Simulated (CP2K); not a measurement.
# PM3 run of AlSbH3F (SMILES [F][AlH][SbH2]), part 2 of 2

CP2K 2026.2. The steps go on from the part before.

## Step 3: The doublet cation, same level

calc.inp reads:

```
&GLOBAL
    PROJECT_NAME calc
    RUN_TYPE ENERGY
    PRINT_LEVEL MEDIUM
&END GLOBAL
&FORCE_EVAL
    METHOD QUICKSTEP
    &DFT
        CHARGE 1
        MULTIPLICITY 2
        LSD T
        &QS
            METHOD PM3
            EPS_DEFAULT 1.0E-10
            &SE
                &COULOMB
                    CUTOFF [angstrom] 50
                    RC_RANGE [angstrom] 0
                &END COULOMB
                &EXCHANGE
                    CUTOFF [angstrom] 50
                    RC_RANGE [angstrom] 0
                &END EXCHANGE
            &END SE
        &END QS
        # no periodic images
        &POISSON
            PERIODIC NONE
            POISSON_SOLVER ANALYTIC
        &END POISSON
        &SCF
            SCF_GUESS ATOMIC
            EPS_SCF 1.0E-07
            MAX_SCF 150
            ADDED_MOS 8
            &DIAGONALIZATION
                ALGORITHM STANDARD
            &END DIAGONALIZATION
            &MIXING
                METHOD DIRECT_P_MIXING
                ALPHA 0.4
            &END MIXING
        &END SCF
        &PRINT
            &MOMENTS
                PERIODIC F
                REFERENCE COM
                MAX_MOMENT 1
            &END MOMENTS
            &MO ON
                ENERGIES T
                OCCUPATION_NUMBERS T
                NDIGITS 6
                &EACH
                    QS_SCF 0
                &END EACH
                ADD_LAST NUMERIC
            &END MO
            &HIRSHFELD OFF
            &END HIRSHFELD
        &END PRINT
    &END DFT
    # atoms, cell and kinds
    &SUBSYS
        # vacuum box
        &CELL
            ABC 18.4 19.6 18.7
            PERIODIC NONE
        &END CELL
        &COORD
            F     -1.114600    -1.632400     1.262300
            Al    -0.336100    -1.039300    -0.069800
            Sb     1.279900     1.003700     0.334800
            H     -0.594800    -1.800700    -1.431700
            H      0.842100     1.592000    -1.209900
            H     -0.034400     1.812900     1.068100
        &END COORD
        &TOPOLOGY
            &CENTER_COORDINATES
            &END CENTER_COORDINATES
        &END TOPOLOGY
    &END SUBSYS
&END FORCE_EVAL
```

Command:

```console
$ OMP_NUM_THREADS=1 cp2k.psmp -i calc.inp > calc.out 2>&1
```

What it wrote:

```text
CP2K| version string:                                       CP2K version 2026.2
 CP2K| Input file name                                                  calc.inp

 GLOBAL| Basis set file name                                           BASIS_SET
 GLOBAL| Potential file name                                           POTENTIAL
 GLOBAL| Coordinate file name                                      __STD_INPUT__
 GLOBAL| Method name                                                        CP2K
 GLOBAL| Project name                                                       calc
 GLOBAL| Run type                                                         ENERGY
 GLOBAL| FFT library                                                       FFTW3
 GLOBAL| Diagonalization library                                       ScaLAPACK
 GLOBAL| Global print level                                               MEDIUM
 GLOBAL| Total number of message passing processes                             1
 GLOBAL| Number of threads for this process                                    1
 GLOBAL| CPU model name                                                  UNKNOWN

 CELL| Volume [angstrom^3]:                                          6743.968000
 CELL| Vector a [angstrom]:      18.400     0.000     0.000   |a| =    18.400000
 CELL| Vector b [angstrom]:       0.000    19.600     0.000   |b| =    19.600000
 CELL| Vector c [angstrom]:       0.000     0.000    18.700   |c| =    18.700000
 CELL| Angle (b,c), alpha [degree]:                                    90.000000
 CELL| Angle (a,c), beta  [degree]:                                    90.000000
 CELL| Angle (a,b), gamma [degree]:                                    90.000000
 CELL| Numerically orthorhombic:                                             YES
 CELL| Periodicity                                                          NONE

 GENERATE|  Preliminary Number of Bonds generated:                             0
 GENERATE|  Achieved consistency in connectivity generation.

                                   2008 - 2015

 SEMIEMPIRICAL|                             Coulomb Integral cutoff/taper values
 SEMIEMPIRICAL| Cutoff [a.u.]                                             94.486
 SEMIEMPIRICAL| Taper  [a.u.]                                             94.486
 SEMIEMPIRICAL| Range  [a.u.]                                              0.000

 SEMIEMPIRICAL|                            Exchange Integral cutoff/taper values
 SEMIEMPIRICAL| Cutoff [a.u.]                                             94.486
 SEMIEMPIRICAL| Taper  [a.u.]                                             94.486
 SEMIEMPIRICAL| Range  [a.u.]                                              0.000

 *** WARNING in qs_environment.F:2191 :: More ADDED_MOs requested for beta ***
 *** spin than available.                                                  ***

 *** WARNING in qs_environment.F:2210 :: More added MOs requested than     ***
 *** available. The full set of unoccupied MOs will be used. Use           ***
 *** 'ADDED_MOS -1' to always use all available MOs and to get rid of this ***
 *** warning.                                                              ***

 ATOMIC KIND INFORMATION

  1. Atomic kind: F                                     Number of atoms:       1

     Orbital Basis Set                                           Fluorine_STO-6G

       Number of orbital shell sets:                                           2
       Number of orbital shells:                                               2
       Number of primitive Cartesian functions:                               12
       Number of Cartesian basis functions:                                    4
       Number of spherical basis functions:                                    4
       Norm type:                                                              2

     AE Potential information for                                       Fluorine
       Gaussian exponent of the core charge distribution:               3.858025
       Electronic configuration (s p d ...):                       2   5   0   0

  2. Atomic kind: Al                                    Number of atoms:       1

     Orbital Basis Set                                          Aluminium_STO-6G

       Number of orbital shell sets:                                           2
       Number of orbital shells:                                               2
       Number of primitive Cartesian functions:                               12
       Number of Cartesian basis functions:                                    4
       Number of spherical basis functions:                                    4
       Norm type:                                                              2

     AE Potential information for                                      Aluminium
       Gaussian exponent of the core charge distribution:               1.436369
       Electronic configuration (s p d ...):                       2   1   0   0

  3. Atomic kind: Sb                                    Number of atoms:       1

     Orbital Basis Set                                           Antimony_STO-6G

       Number of orbital shell sets:                                           2
       Number of orbital shells:                                               2
       Number of primitive Cartesian functions:                               12
       Number of Cartesian basis functions:                                    4
       Number of spherical basis functions:                                    4
       Norm type:                                                              2

[... 94 lines left out ...]
  Step     Update method      Time    Convergence         Total energy    Change
[... 111 lines left out ...]
  *** SCF run converged in   109 steps ***

  Core-core repulsion energy [eV]:                            542.53108269580036
  Core Hamiltonian energy [eV]:                             -1078.14601097213517
  Two-electron integral energy [eV]:                         -284.46846475023028
  Electronic energy [eV]:                                   -1220.38024334725037

  Total energy [eV]:                                         -677.84916065145001

  Atomic reference energy [eV]:                               686.32502454807354
  Heat of formation [kcal/mol]:                               195.45808029086066

 MO| ALPHA EIGENVALUES AND OCCUPATION NUMBERS
 MO|
 MO|  Index      Eigenvalue [a.u.]        Eigenvalue [eV]             Occupation
 MO|      1              -1.561325             -42.485824               1.000000
 MO|      2              -0.897656             -24.426460               1.000000
 MO|      3              -0.747683             -20.345483               1.000000
[... 11 lines of this table left out ...]
 MO|     15              -0.029974              -0.815644               0.000000
 MO| Sum:                                                               9.000000
 MO| E(Fermi):           -0.570710 a.u.        -15.529798 eV
 MO| Band gap:            0.260017 a.u.          7.075410 eV

 MO| BETA EIGENVALUES AND OCCUPATION NUMBERS
 MO|
 MO|  Index      Eigenvalue [a.u.]        Eigenvalue [eV]             Occupation
 MO|      1              -1.535474             -41.782362               1.000000
 MO|      2              -0.893628             -24.316841               1.000000
 MO|      3              -0.744244             -20.251912               1.000000
[... 11 lines of this table left out ...]
 MO|     15              -0.072126              -1.962640               0.000000
 MO| Sum:                                                               8.000000
 MO| E(Fermi):           -0.559963 a.u.        -15.237365 eV
 MO| Band gap:            0.233706 a.u.          6.359469 eV

 POPULATION ANALYSIS

 # Atom  Element  Kind  Atomic population (alpha,beta)   Net charge  Spin moment
      1     F        1           3.659478     3.644766    -0.304245     0.014712
      2     Al       2           1.322673     1.019451     0.657876     0.303222
      3     Sb       3           2.105870     1.882235     1.011894     0.223635
      4     H        4           0.826035     0.351142    -0.177178     0.474893
      5     H        4           0.544767     0.553380    -0.098147    -0.008613
      6     H        4           0.541175     0.549025    -0.090201    -0.007850
 # Total charge and spin         9.000000     8.000000     1.000000

 SE_DIPOLE| Dipole type                                             non-periodic
 SE_DIPOLE| Moment [a.u.]          -0.71443021      -1.10728298       0.52701484
 SE_DIPOLE| Moment [Debye]         -1.81590030      -2.81443235       1.33953797
 SE_DIPOLE| Derivative [a.u.]       0.00000000       0.00000000       0.00000000

 ENERGY| Total FORCE_EVAL ( QS ) energy [hartree]            -24.910499378668291

 MEMORY| Estimated peak process memory [MiB]                                 138

 -------------------------------------------------------------------------------
 ----                             MULTIGRID INFO                            ----
 -------------------------------------------------------------------------------
 total grid count     :          1806              cutoff [a.u.]            1.00

 -------------------------------------------------------------------------------
 -                                                                             -
 -                                T I M I N G                                  -
 -                                                                             -
 -------------------------------------------------------------------------------
 SUBROUTINE                       CALLS  ASD         SELF TIME        TOTAL TIME
                                MAXIMUM       AVERAGE  MAXIMUM  AVERAGE  MAXIMUM
 CP2K                                 1  1.0    0.002    0.002    0.188    0.188
 qs_energies                          1  2.0    0.000    0.000    0.182    0.182
 scf_env_do_scf                       1  3.0    0.000    0.000    0.181    0.181
 scf_env_do_scf_inner_loop          109  4.0    0.004    0.004    0.181    0.181
 qs_scf_new_mos                     109  5.0    0.001    0.001    0.133    0.133
 calculate_dm_sparse                218  6.0    0.001    0.001    0.088    0.088
 cp_dbcsr_plus_fm_fm_t              218  7.0    0.001    0.001    0.087    0.087
 dbcsr_multiply_generic             218  8.0    0.004    0.004    0.066    0.066
 qs_ks_update_qs_env                109  5.0    0.000    0.000    0.036    0.036
 make_m2s                           436  9.0    0.002    0.002    0.036    0.036
 rebuild_ks_matrix                  109  6.0    0.000    0.000    0.034    0.034
 build_se_fock_matrix               109  7.0    0.001    0.001    0.034    0.034
 build_fock_matrix_coulomb          109  8.0    0.004    0.004    0.029    0.029
 dbcsr_finalize                    3725 10.3    0.006    0.006    0.022    0.022
 dbcsr_complete_redistribute        654  8.3    0.010    0.010    0.019    0.019
 -------------------------------------------------------------------------------

 -------------------------------------------------------------------------------
```

It took 0.4 s on 1 thread of Arm Neoverse V2, shared host.

## Step 4: What came out

This closing draws on all 2 parts.

At PM3:

| quantity | value |
| --- | --- |
| singlet AlSbH3F: total energy | -25.22283 Eh |
| singlet AlSbH3F: dipole moment | 1.87 D |
| singlet AlSbH3F: HOMO energy | -8.97 eV |
| singlet AlSbH3F: LUMO energy | -2.77 eV |
| singlet AlSbH3F: HOMO–LUMO gap | 6.20 eV |
| singlet AlSbH3F: heat of formation | -0.5 kcal/mol |
| doublet cation: total energy | -24.91050 Eh |
| doublet cation: HOMO energy (highest over α and β) | -15.24 eV |
| doublet cation: LUMO energy (lowest over α and β) | -8.88 eV |
| doublet cation: heat of formation | 195.5 kcal/mol |
| vertical ionisation energy (to the doublet cation) | 8.499 eV |

**Reading.** The vertical ionisation energy comes to 8.50 eV (820 kJ/mol).
